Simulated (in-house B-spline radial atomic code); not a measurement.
# Rf⁴⁴⁺: ionisation energy by several methods

How far do functionals differ on the ionisation energy of Rf⁴⁴⁺? Each run solves Rf⁴⁴⁺ and then the next ion ([Kr] 4d10 4f13).

The numbers are computed with in-house B-spline radial atomic code version 1 (Dirac-Coulomb, several functionals; spherical all-electron atom at the radial basis limit), except any that are marked as measured or tabulated.

### 1 The atom as given

* element: rutherfordium (Z = 104)
* charge: +44
* electrons: 60
* configuration: [Kr] 4d10 4f14
* nucleus: Fermi, rms radius 5.953 fm

The outer shells:

[Kr] 4d10 4f14
```
[Kr] core
4d [↑↓][↑↓][↑↓][↑↓][↑↓]
4f [↑↓][↑↓][↑↓][↑↓][↑↓][↑↓][↑↓]
```

The configuration is taken from the isoelectronic series, and need not be the lowest at this charge.

### 2 BLYP, a GGA

Input settings:

```ini
Z = 104
electrons = 60.0
configuration = [Kr] 4d10 4f14
hamiltonian = dirac
method = b88,lyp
spin_polarised = False
nucleus = fermi
rms_radius = 5.953235317554127
mass_number = 267
atomic_mass = 267.121787
speed_of_light = 137.035999084
```

The program writes no log. Results of the run, from its result record (rounded, main fields):

```text
status: converged
scf [iteration, energy, orbital gradient]:
  - [1, -37419.3887295, 8.65]
  - [2, -37605.2415674, 3.19]
  - [3, -37637.4359456, 0.939]
  - [4, -37640.7234963, 0.296]
  - [5, -37640.985222, 0.12]
  - [6, -37641.0442364, 0.00343]
  - [7, -37641.0442695, 5.35e-05]
  - [8, -37641.0442695, 1.13e-06]
  - [9, -37641.0442695, 2.66e-08]
energy [hartree]: {"total": -37641.0442695, "kinetic": 50185.1840737, "nuclear": -97032.5701716, "coulomb": 9746.01085923, "xc": -539.669030754}
breit [hartree]: {"gaunt": 65.42234, "retardation": -6.713719, "frequency_dependence": -1.784486}
qed [hartree]: {"self_energy": 59.16394, "uehling": -18.23125, "wichmann_kroll": 1.094847}
recoil [hartree]: 0.04105306
total_with_corrections [hartree]: -37542.0515437
orbitals [hartree, bohr; first row names the columns]:
  - ["name", "occ", "eps", "<r>", "<r^2>", "<1/r>", "r_max", "density_at_nucleus", "small_component", "breit_shift", "self_energy", "hyperfine_A/g_I (MHz)"]
  - ["1s1/2", 2.0, -5837.1373, 0.011246, 0.00018139, 155.8, 0.0063575, 5621100.0, 0.17069, 29.084, 21.712, 871080000.0]
  - ["2s1/2", 2.0, -1194.3818, 0.046229, 0.0026099, 40.707, 0.039764, 1096200.0, 0.041376, 4.2057, 3.9667, 155550000.0]
  - ["2p1/2", 2.0, -1161.2809, 0.036595, 0.0017333, 40.896, 0.027109, 179180.0, 0.041758, 6.7414, 0.84589, 56562000.0]
  - ["2p3/2", 4.0, -896.59247, 0.048594, 0.0028828, 26.329, 0.037747, "-", 0.033203, 3.8348, 0.50926, 2437700.0]
  - ["3s1/2", 2.0, -356.49969, 0.12111, 0.016967, 14.573, 0.11316, 269190.0, 0.014502, 1.0455, 0.94803, 37660000.0]
  - ["3p1/2", 2.0, -340.83051, 0.11268, 0.014976, 14.532, 0.10367, 49678.0, 0.014522, 1.5686, 0.24087, 14299000.0]
  - ["3p3/2", 4.0, -277.58491, 0.13393, 0.020894, 10.65, 0.12438, "-", 0.011994, 0.91703, 0.15145, 617390.0]
  - ["3d3/2", 4.0, -253.07617, 0.11455, 0.0154, 10.553, 0.094571, "-", 0.01189, 0.83305, 0.0034174, 329570.0]
  - ["3d5/2", 6.0, -241.28144, 0.12056, 0.01693, 9.8864, 0.099835, "-", 0.011316, 0.64445, 0.026887, 118410.0]
  - ["4s1/2", 2.0, -138.03307, 0.25789, 0.075234, 6.3268, 0.24915, 78808.0, 0.0056541, 0.31709, 0.27546, 10985000.0]
  - ["4p1/2", 2.0, -130.58512, 0.25371, 0.073431, 6.2369, 0.24362, 14666.0, 0.0055716, 0.4531, 0.06838, 4133800.0]
  - ["4p3/2", 4.0, -112.51245, 0.29127, 0.09627, 4.9193, 0.28118, "-", 0.0046352, 0.25617, 0.043404, 179730.0]
  - ["4d3/2", 4.0, -100.83716, 0.28215, 0.091458, 4.7647, 0.26659, "-", 0.0044291, 0.21597, 0.0019994, 90921.0]
  - ["4d5/2", 6.0, -97.629158, 0.29225, 0.097874, 4.5328, 0.27654, "-", 0.004225, 0.16484, 0.0081221, 32637.0]
  - ["4f5/2", 6.0, -82.414464, 0.26964, 0.083379, 4.3284, 0.22665, "-", 0.0038984, 0.12162, -0.0016048, 17843.0]
  - ["4f7/2", 8.0, -81.46683, 0.27425, 0.086079, 4.2419, 0.23081, "-", 0.003814, 0.096574, 0.0013514, 9378.0]
sum_r [bohr^k]: {"-1": 933.4314, "1": 11.44961, "2": 3.155614}
density_at_nucleus [bohr^-3]: 14617660.0
ionisation_energy [hartree]: 83.3508225
ionisation_energy_with_corrections [hartree]: 83.3202401
```

Wall time 1.4 s (1 thread, shared host).

The run also solves the next ion with the same method; the record keeps the difference, ionisation_energy.

### 3 PBE, a GGA

Changes to the settings of step 2:

```diff
@@ -4,3 +4,3 @@
 hamiltonian = dirac
-method = b88,lyp
+method = pbe,pbe
 spin_polarised = False
```

Results of the run:

```text
status: converged
iterations: 9
energy [hartree]: {"total": -37639.268646, "kinetic": 50181.3050181, "nuclear": -97028.5913122, "coulomb": 9745.90165807, "xc": -537.884009913}
breit [hartree]: {"gaunt": 65.41458, "retardation": -6.712693, "frequency_dependence": -1.784207}
qed [hartree]: {"self_energy": 59.15985, "uehling": -18.22971, "wichmann_kroll": 1.094774}
recoil [hartree]: 0.04105474
total_with_corrections [hartree]: -37540.2849954
orbitals [hartree, bohr; first row names the columns]:
  - ["name", "occ", "eps", "<r>"]
  - ["1s1/2", 2.0, -5836.7248, 0.011247]
  - ["2s1/2", 2.0, -1194.2928, 0.046231]
  - ["2p1/2", 2.0, -1161.1456, 0.036598]
  - ["2p3/2", 4.0, -896.51503, 0.048597]
  - ["3s1/2", 2.0, -356.49581, 0.12111]
  - ["3p1/2", 2.0, -340.81256, 0.11269]
  - ["3p3/2", 4.0, -277.58034, 0.13394]
  - ["3d3/2", 4.0, -253.0704, 0.11456]
  - ["3d5/2", 6.0, -241.27855, 0.12057]
  - ["4s1/2", 2.0, -138.05794, 0.2579]
  - ["4p1/2", 2.0, -130.60302, 0.25373]
  - ["4p3/2", 4.0, -112.53771, 0.29124]
  - ["4d3/2", 4.0, -100.85814, 0.28213]
  - ["4d5/2", 6.0, -97.650931, 0.29222]
  - ["4f5/2", 6.0, -82.433331, 0.26962]
  - ["4f7/2", 8.0, -81.485934, 0.27423]
sum_r [bohr^k]: {"-1": 933.393, "1": 11.44915, "2": 3.15508}
ionisation_energy [hartree]: 83.3697264
ionisation_energy_with_corrections [hartree]: 83.3391624
```

Run time: 1.2 s. Hardware: 1 thread, shared host.

### 4 BP86, a GGA

Changes to the settings of step 3:

```diff
@@ -4,3 +4,3 @@
 hamiltonian = dirac
-method = pbe,pbe
+method = b88,p86
 spin_polarised = False
```

Results of the run:

```text
status: converged
iterations: 8
energy [hartree]: {"total": -37642.5742642, "kinetic": 50186.3742558, "nuclear": -97034.2681738, "coulomb": 9746.54456415, "xc": -541.224910404}
breit [hartree]: {"gaunt": 65.42381, "retardation": -6.713831, "frequency_dependence": -1.784652}
qed [hartree]: {"self_energy": 59.16491, "uehling": -18.23156, "wichmann_kroll": 1.094865}
recoil [hartree]: 0.04105593
total_with_corrections [hartree]: -37543.5796681
orbitals [hartree, bohr; first row names the columns]:
  - ["name", "occ", "eps", "<r>"]
  - ["1s1/2", 2.0, -5837.2536, 0.011246]
  - ["2s1/2", 2.0, -1194.392, 0.046228]
  - ["2p1/2", 2.0, -1161.3069, 0.036594]
  - ["2p3/2", 4.0, -896.59674, 0.048594]
  - ["3s1/2", 2.0, -356.52688, 0.12111]
  - ["3p1/2", 2.0, -340.8548, 0.11268]
  - ["3p3/2", 4.0, -277.60661, 0.13393]
  - ["3d3/2", 4.0, -253.08721, 0.11455]
  - ["3d5/2", 6.0, -241.29372, 0.12056]
  - ["4s1/2", 2.0, -138.07068, 0.25789]
  - ["4p1/2", 2.0, -130.61831, 0.25372]
  - ["4p3/2", 4.0, -112.5502, 0.29122]
  - ["4d3/2", 4.0, -100.86674, 0.28211]
  - ["4d5/2", 6.0, -97.659112, 0.29219]
  - ["4f5/2", 6.0, -82.439431, 0.26958]
  - ["4f7/2", 8.0, -81.491842, 0.27418]
sum_r [bohr^k]: {"-1": 933.4477, "1": 11.44801, "2": 3.154192}
ionisation_energy [hartree]: 83.3758368
ionisation_energy_with_corrections [hartree]: 83.3452725
```

Wall time 1.1 s (1 thread, shared host).

### 5 The ladder

| method | rung | total energy (hartree) | ΔSCF (eV) | with Breit, QED, recoil (eV) | −ε highest (eV) |
| --- | --- | --- | --- | --- | --- |
| BLYP | GGA | -37641.0443 | 2268.09 | 2267.26 | 2216.83 (4f7/2) |
| PBE | GGA | -37639.2686 | 2268.61 | 2267.77 | 2217.35 (4f7/2) |
| BP86 | GGA | -37642.5743 | 2268.77 | 2267.94 | 2217.51 (4f7/2) |

For the ionisation energy the methods span 0.68 eV, from BLYP (2267.26 eV) to BP86 (2267.94 eV), which is 0.030 % of the mean. No tabulated value is at hand. Relativistic terms that a run leaves out are large in so heavy an atom.

Members of this set that are not shown: 1 used exact exchange with fractional occupations of an open shell, which is unsound here.

What each method cost (CPU seconds, one thread, shared host; runs marked * also made radial tables):

| method | CPU time |
| --- | --- |
| BP86 | 1.1 s |
| PBE | 1.2 s |
| BLYP | 1.4 s |
